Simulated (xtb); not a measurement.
# C5H8O2 (delta-valerolactone): GFN2-xTB

Aim: a geometry optimisation of C5H8O2 (delta-valerolactone). 

The results are computed with xtb 6.7.1 later snapshot.

1 further run of the same task is left out (set aside as unsound or not needed).

## Step 1: The molecule

C5H8O2: 15 atoms, total charge 0, spin state singlet. SMILES: `O=C1CCCCO1`. All atoms were displaced at random from a relaxed shape. The run starts from this shape.

Bond lengths: O1–C2 1.228 Å, C2–C3 1.620 Å, C3–C4 1.505 Å, C4–C5 1.597 Å, C5–C6 1.513 Å, C2–O7 1.309 Å, C6–O7 1.440 Å, C3–H8 1.130 Å, C3–H9 1.029 Å, C4–H10 0.999 Å, C4–H11 1.082 Å, C5–H12 1.049 Å, C5–H13 1.226 Å, C6–H14 1.154 Å, C6–H15 1.114 Å. Some angles: O1–C2–C3 120.3°, O1–C2–O7 116.4°, C3–C2–O7 121.5°, C2–C3–C4 115.0°, C3–C4–C5 102.9°, C4–C5–C6 107.4°, C5–C6–O7 117.2°, C2–O7–C6 119.4°, C2–C3–H8 107.1°, C2–C3–H9 95.5°.

## Step 2: A structure relaxation at GFN2-xTB

Input file detailed.inp:

```
$opt
   engine=inertial
$end
```

Input file coord:

```
$coord
     -3.167596724620     -3.956746354264      1.972420539839  o
     -1.990788677771     -2.065508448738      1.318613095241  c
      1.068810198827     -2.109161122217      1.211295548624  c
      2.229404395527     -0.354455929196     -0.701485234722  c
      0.725106811280      2.222544689695     -0.254243752807  c
     -1.994133493011      1.769199392397     -1.015576613896  c
     -3.298044519003     -0.294041384992      0.189369454949  o
      1.657365400342     -4.144396158439      0.941933986820  h
      1.326228691524     -1.848719067721      3.120315776982  h
      4.017595535477     -0.069863174827     -0.164708529022  h
      1.977333827763     -0.865475667817     -2.665194137127  h
      0.973964844632      2.835496255478      1.615413480375  h
      1.482206685850      3.867362308569     -1.698958272345  h
     -3.153310395118      3.607052534902     -0.833293631915  h
     -2.185392674085      1.408488469729     -3.080593733842  h
$end
```

Launch:

```console
xtb coord -c 0 -u 0 -I detailed.inp --opt tight > coord.out
```

Standard output:

```text
* xtb version 6.7.1
   ID    Z sym.   atoms
    1    8 o      1, 7
    2    6 c      2-6
    3    1 h      8-15

           -------------------------------------------------
          |                Calculation Setup                |
           -------------------------------------------------

          program call               : xtb coord -c 0 -u 0 -I detailed.inp --opt tight
          coordinate file            : coord
          omp threads                :                     1

           -------------------------------------------------
          |                 G F N 2 - x T B                 |
           -------------------------------------------------

      * Hamiltonian:
        H0-scaling (s, p, d)           1.850000    2.230000    2.230000
        zeta-weighting                 0.500000
      * Dispersion:
        s8                             2.700000
        a1                             0.520000
        a2                             5.000000
        s9                             5.000000
      * Repulsion:
        kExp                           1.500000    1.000000
        rExp                           1.000000
      * Coulomb:
        alpha                          2.000000
        third order                    shell-resolved
        anisotropic                    true
        a3                             3.000000
        a5                             4.000000
        cn-shift                       1.200000
        cn-exp                         4.000000
        max-rad                        5.000000

          ...................................................
          :                      SETUP                      :
          :.................................................:
          :  # basis functions                  36          :
          :  # atomic orbitals                  36          :
          :  # shells                           22          :
          :  # electrons                        40          :
          :  max. iterations                   250          :
          :  Hamiltonian                  GFN2-xTB          :
          :  restarted?                      false          :
          :  GBSA solvation                  false          :
          :  PC potential                    false          :
          :  electronic temp.          300.0000000     K    :
          :  accuracy                    1.0000000          :
          :  -> integral cutoff          0.2500000E+02      :
          :  -> integral neglect         0.1000000E-07      :
          :  -> SCF convergence          0.1000000E-05 Eh   :
          :  -> wf. convergence          0.1000000E-03 e    :
          :  Broyden damping             0.4000000          :
          :  net charge                          0          :
          :  unpaired electrons                  0          :
          ...................................................

 iter      E             dE          RMSdq      gap      omega  full diag
   1    -23.0637136 -0.230637E+02  0.427E+00    5.37       0.0  T
   2    -23.1244795 -0.607660E-01  0.225E+00    4.27       1.0  T
   3    -23.1287705 -0.429097E-02  0.133E+00    4.80       1.0  T
[... 7 lines of this table left out ...]
  11    -23.1322594 -0.309637E-09  0.144E-04    4.55     179.5  T

   *** convergence criteria satisfied after 11 iterations ***

         #    Occupation            Energy/Eh            Energy/eV
      -------------------------------------------------------------
         1        2.0000           -0.7495496             -20.3963
       ...           ...                  ...                  ...
        14        2.0000           -0.5006880             -13.6244
        15        2.0000           -0.4860536             -13.2262
        16        2.0000           -0.4736382             -12.8884
[... 8 lines of this table left out ...]
        25                          0.0155568               0.4233
       ...                                ...                  ...
        36                          0.5378179              14.6348
      -------------------------------------------------------------
                  HL-Gap            0.1671819 Eh            4.5493 eV
             Fermi-level           -0.3171290 Eh           -8.6295 eV

 SCC (total)                   0 d,  0 h,  0 min,  0.005 sec
 SCC setup                      ...        0 min,  0.000 sec (  1.186%)
 Dispersion                     ...        0 min,  0.000 sec (  0.977%)
 classical contributions        ...        0 min,  0.000 sec (  0.169%)
 integral evaluation            ...        0 min,  0.001 sec ( 12.664%)
 iterations                     ...        0 min,  0.003 sec ( 54.606%)
 molecular gradient             ...        0 min,  0.002 sec ( 28.729%)
 printout                       ...        0 min,  0.000 sec (  1.500%)

[... 52 lines left out ...]
 * total energy  :   -22.8930430 Eh     change    :  -0.4560779E-02 Eh
[... 35 lines left out ...]
 * total energy  :   -22.9055190 Eh     change    :  -0.6507551E-02 Eh
[... 37 lines left out ...]
 * total energy  :   -22.9170366 Eh     change    :  -0.5297243E-02 Eh
[... 37 lines left out ...]
 * total energy  :   -22.9242010 Eh     change    :  -0.2817448E-02 Eh
[... 35 lines left out ...]
 * total energy  :   -22.9252819 Eh     change    :  -0.1114115E-03 Eh
[... 33 lines left out ...]
 * total energy  :   -22.9258055 Eh     change    :  -0.3075761E-03 Eh
[... 33 lines left out ...]
 * total energy  :   -22.9266187 Eh     change    :  -0.4323002E-03 Eh
[... 35 lines left out ...]
 * total energy  :   -22.9275908 Eh     change    :  -0.5121690E-03 Eh
[... 35 lines left out ...]
 * total energy  :   -22.9286430 Eh     change    :  -0.5168336E-03 Eh
[... 35 lines left out ...]
 * total energy  :   -22.9294423 Eh     change    :  -0.3487181E-03 Eh
[... 35 lines left out ...]
 * total energy  :   -22.9298531 Eh     change    :  -0.1615225E-03 Eh
[... 33 lines left out ...]
 * total energy  :   -22.9302399 Eh     change    :  -0.2121032E-03 Eh
[... 33 lines left out ...]
 * total energy  :   -22.9307455 Eh     change    :  -0.2587197E-03 Eh
[... 33 lines left out ...]
 * total energy  :   -22.9312070 Eh     change    :  -0.2026174E-03 Eh
[... 33 lines left out ...]
 * total energy  :   -22.9313128 Eh     change    :  -0.8210791E-05 Eh
[... 31 lines left out ...]
 * total energy  :   -22.9313426 Eh     change    :  -0.1959770E-04 Eh
[... 31 lines left out ...]
 * total energy  :   -22.9314039 Eh     change    :  -0.3366483E-04 Eh
[... 33 lines left out ...]
 * total energy  :   -22.9314802 Eh     change    :  -0.3889767E-04 Eh
[... 33 lines left out ...]
 * total energy  :   -22.9315649 Eh     change    :  -0.4258300E-04 Eh
[... 33 lines left out ...]
 * total energy  :   -22.9316401 Eh     change    :  -0.3523865E-04 Eh
[... 33 lines left out ...]
 * total energy  :   -22.9316994 Eh     change    :  -0.2870475E-04 Eh
[... 34 lines left out ...]
 * total energy  :   -22.9317523 Eh     change    :  -0.2200577E-04 Eh
[... 31 lines left out ...]
 * total energy  :   -22.9317970 Eh     change    :  -0.2185239E-04 Eh
[... 33 lines left out ...]
 * total energy  :   -22.9318296 Eh     change    :  -0.1394093E-04 Eh
[... 33 lines left out ...]
 * total energy  :   -22.9318480 Eh     change    :  -0.8139106E-05 Eh
[... 32 lines left out ...]
 * total energy  :   -22.9318715 Eh     change    :  -0.1404103E-04 Eh
[... 32 lines left out ...]
 * total energy  :   -22.9319097 Eh     change    :  -0.1930254E-04 Eh
[... 33 lines left out ...]
 * total energy  :   -22.9319221 Eh     change    :  -0.5157725E-06 Eh
[... 30 lines left out ...]
 * total energy  :   -22.9319239 Eh     change    :  -0.1158827E-05 Eh
[... 29 lines left out ...]
 * total energy  :   -22.9319269 Eh     change    :  -0.1538356E-05 Eh
[... 29 lines left out ...]
 * total energy  :   -22.9319292 Eh     change    :  -0.1002621E-05 Eh
[... 30 lines left out ...]
 * total energy  :   -22.9319302 Eh     change    :  -0.3190430E-06 Eh
[... 29 lines left out ...]
 * total energy  :   -22.9319311 Eh     change    :  -0.5955454E-06 Eh
[... 30 lines left out ...]
 * total energy  :   -22.9319339 Eh     change    :  -0.1638743E-05 Eh
[... 30 lines left out ...]
 * total energy  :   -22.9319353 Eh     change    :  -0.6687888E-06 Eh
[... 23 lines left out ...]
 final structure:
[... 69 lines left out ...]
   *** convergence criteria satisfied after 3 iterations ***
[... 25 lines left out ...]
         :::::::::::::::::::::::::::::::::::::::::::::::::::::
         ::                     SUMMARY                     ::
         :::::::::::::::::::::::::::::::::::::::::::::::::::::
         :: total energy             -22.931935322635 Eh    ::
         :: gradient norm              0.000750685385 Eh/a0 ::
         :: HOMO-LUMO gap              4.890305668311 eV    ::
         ::.................................................::
         :: SCC energy               -23.179034538389 Eh    ::
         :: -> isotropic ES            0.045673121972 Eh    ::
         :: -> anisotropic ES          0.002574776897 Eh    ::
         :: -> anisotropic XC          0.004302354911 Eh    ::
         :: -> dispersion             -0.009330261691 Eh    ::
         :: repulsion energy           0.247099215754 Eh    ::
         :: add. restraining           0.000000000000 Eh    ::
         :: total charge              -0.000000000000 e     ::
         :::::::::::::::::::::::::::::::::::::::::::::::::::::

           -------------------------------------------------
          |                Property Printout                |
           -------------------------------------------------

    * Orbital Energies and Occupations

         #    Occupation            Energy/Eh            Energy/eV
      -------------------------------------------------------------
         1        2.0000           -0.7440847             -20.2476
       ...           ...                  ...                  ...
         8        2.0000           -0.5741025             -15.6221
         9        2.0000           -0.5669399             -15.4272
        10        2.0000           -0.5550309             -15.1032
[... 20 lines of this table left out ...]
        31                          0.2020724               5.4987
       ...                                ...                  ...
        36                          0.6292215              17.1220
      -------------------------------------------------------------
                  HL-Gap            0.1797154 Eh            4.8903 eV
             Fermi-level           -0.3165318 Eh           -8.6133 eV

     #   Z          covCN         q      C6AA      α(0)
     1   8          0.857    -0.391    21.498     6.216
     2   6          2.698     0.358    20.925     7.487
     3   6          3.807    -0.095    22.313     6.724
[... 11 lines of this table left out ...]
    15   1          0.924     0.051     2.312     2.378

 Mol. C6AA /au·bohr⁶  :       1924.728554
 Mol. C8AA /au·bohr⁸  :      42142.685158
 Mol. α(0) /au        :         64.617538

Wiberg/Mayer (AO) data.
largest (>0.10) Wiberg bond orders for each atom

 ---------------------------------------------------------------------------
     #   Z sym  total        # sym  WBO       # sym  WBO       # sym  WBO
 ---------------------------------------------------------------------------
     1   8      2.049 --     2      1.760     7      0.163
     2   6      3.916 --     1      1.760     7      1.129     3      0.970
     3   6      3.995 --     4      1.009     2      0.970     8      0.964
                             9      0.948
     4   6      3.997 --     3      1.009     5      1.008    11      0.977
                            10      0.976
     5   6      3.996 --     4      1.008     6      1.005    12      0.975
                            13      0.974
     6   6      3.933 --     5      1.005    14      0.969    15      0.966
                             7      0.948
     7   8      2.320 --     2      1.129     6      0.948     1      0.163
     8   1      0.995 --     3      0.964
     9   1      0.995 --     3      0.948
[... 5 lines of this table left out ...]
    15   1      0.997 --     6      0.966
 ---------------------------------------------------------------------------

Topologies differ in total number of bonds
Writing topology from bond orders to xtbtopo.mol

molecular dipole:
                 x           y           z       tot (Debye)
 q only:        1.223       1.161      -0.613
   full:        1.407       1.316      -0.694       5.205
molecular quadrupole (traceless):
                xx          xy          yy          xz          yz          zz
 q only:       -2.452      -7.078      -0.350       3.897       2.171       2.802
  q+dip:       -3.343      -8.847      -1.688       5.066       4.421       5.031
   full:       -3.637      -8.682      -1.395       4.923       4.178       5.033

           -------------------------------------------------
          |                Geometry Summary                 |
           -------------------------------------------------

      molecular mass/u    :      100.1160153
   center of mass at/Å    :       -0.5150107      -0.3577470       0.1954909
  moments of inertia/u·Å² :        0.1076001E+03   0.1953408E+03   0.2822307E+03
rotational constants/cm⁻¹ :        0.1566693E+00   0.8629859E-01   0.5972997E-01

 * 14 selected distances

     #   Z          #   Z                                           value/Å
     1   8          2   6                                         1.2018897
     3   6          4   6                                         1.5235296 (max)
     4   6          5   6                                         1.5233730
     5   6          6   6                                         1.5208556
     2   6          7   8                                         1.3372094
     6   6          7   8                                         1.4214019
     3   6          8   1                                         1.0904428
     3   6          9   1                                         1.0946397
     4   6         10   1                                         1.0913552
     4   6         11   1                                         1.0924180
     5   6         12   1                                         1.0920215
     5   6         13   1                                         1.0900378 (min)
     6   6         14   1                                         1.0934823
     6   6         15   1                                         1.0978010

 * 3 distinct bonds (by element types)

   Z      Z             #   av. dist./Å        max./Å        min./Å
   1 H    6 C           8     1.0927748     1.0978010     1.0900378
   6 C    6 C           3     1.5225861     1.5235296     1.5208556
   6 C    8 O           3     1.3201670     1.4214019     1.2018897

optimized geometry written to: xtbopt.coord

           -------------------------------------------------
          | TOTAL ENERGY              -22.931935322635 Eh   |
          | GRADIENT NORM               0.000750685385 Eh/α |
          | HOMO-LUMO GAP               4.890305668311 eV   |
           -------------------------------------------------

------------------------------------------------------------------------
------------------------------------------------------------------------
 total:
 * wall-time:     0 d,  0 h,  0 min,  0.245 sec
 *  cpu-time:     0 d,  0 h,  0 min,  0.245 sec
 * ratio c/w:     1.000 speedup
 SCF:
 * wall-time:     0 d,  0 h,  0 min,  0.006 sec
 *  cpu-time:     0 d,  0 h,  0 min,  0.006 sec
 * ratio c/w:     1.000 speedup
 ANC optimizer:
 * wall-time:     0 d,  0 h,  0 min,  0.233 sec
 *  cpu-time:     0 d,  0 h,  0 min,  0.233 sec
 * ratio c/w:     1.000 speedup
```

Standard error:

```text
normal termination of xtb
```

It took 0.26 s on 1 thread of Arm Neoverse V2, shared host.

Steps, from the record of the run:

| step | energy from the first frame kept (eV) |
| --- | --- |
| 0 | 0.0000 |
| 3 | -0.4636 |
| 6 | -0.8953 |
| 9 | -1.0014 |
| 12 | -1.0260 |
| 15 | -1.0642 |
| 18 | -1.1051 |
| 21 | -1.1258 |
| 24 | -1.1430 |
| 27 | -1.1626 |
| 30 | -1.1658 |
| 33 | -1.1680 |
| 36 | -1.1712 |
| 39 | -1.1744 |
| 42 | -1.1768 |
| 45 | -1.1787 |
| 48 | -1.1798 |
| 51 | -1.1807 |
| 54 | -1.1820 |
| 57 | -1.1821 |
| 60 | -1.1822 |
| 63 | -1.1823 |
| 66 | -1.1823 |
| 69 | -1.1824 |

After the run. Bond lengths: O1–C2 1.202 Å, C2–C3 1.518 Å, C3–C4 1.524 Å, C4–C5 1.523 Å, C5–C6 1.521 Å, C2–O7 1.337 Å, C6–O7 1.421 Å, C3–H8 1.090 Å, C3–H9 1.095 Å, C4–H10 1.091 Å, C4–H11 1.092 Å, C5–H12 1.092 Å, C5–H13 1.090 Å, C6–H14 1.093 Å, C6–H15 1.098 Å. Some angles: O1–C2–C3 121.7°, O1–C2–O7 118.7°, C3–C2–O7 119.6°, C2–C3–C4 114.7°, C3–C4–C5 108.1°, C4–C5–C6 107.9°, C5–C6–O7 114.1°, C2–O7–C6 123.0°, C2–C3–H8 107.6°, C2–C3–H9 105.3°.

## Step 3: Outcome

Level: GFN2-xTB.

| quantity | value |
| --- | --- |
| total energy at the end | -22.93194 Eh |
| dipole moment | 5.21 D |
| HOMO energy | -11.06 eV |
| LUMO energy | -6.17 eV |
| HOMO–LUMO gap | 4.89 eV |
| dispersion energy | -24.50 kJ/mol |
| mean polarisability (D4 model) | 64.6 bohr³ |

**Reading.** At the final geometry: Bond lengths: O1–C2 1.202 Å, C2–C3 1.518 Å, C3–C4 1.524 Å, C4–C5 1.523 Å, C5–C6 1.521 Å, C2–O7 1.337 Å, C6–O7 1.421 Å, C3–H8 1.090 Å, C3–H9 1.095 Å, C4–H10 1.091 Å, C4–H11 1.092 Å, C5–H12 1.092 Å, C5–H13 1.090 Å, C6–H14 1.093 Å, C6–H15 1.098 Å. Some angles: O1–C2–C3 121.7°, O1–C2–O7 118.7°, C3–C2–O7 119.6°, C2–C3–C4 114.7°, C3–C4–C5 108.1°, C4–C5–C6 107.9°, C5–C6–O7 114.1°, C2–O7–C6 123.0°, C2–C3–H8 107.6°, C2–C3–H9 105.3°. The optimisation took 69 steps and changed the energy by -1.182 eV. Mulliken charges run from -0.39 on O1 to +0.36 on C2.
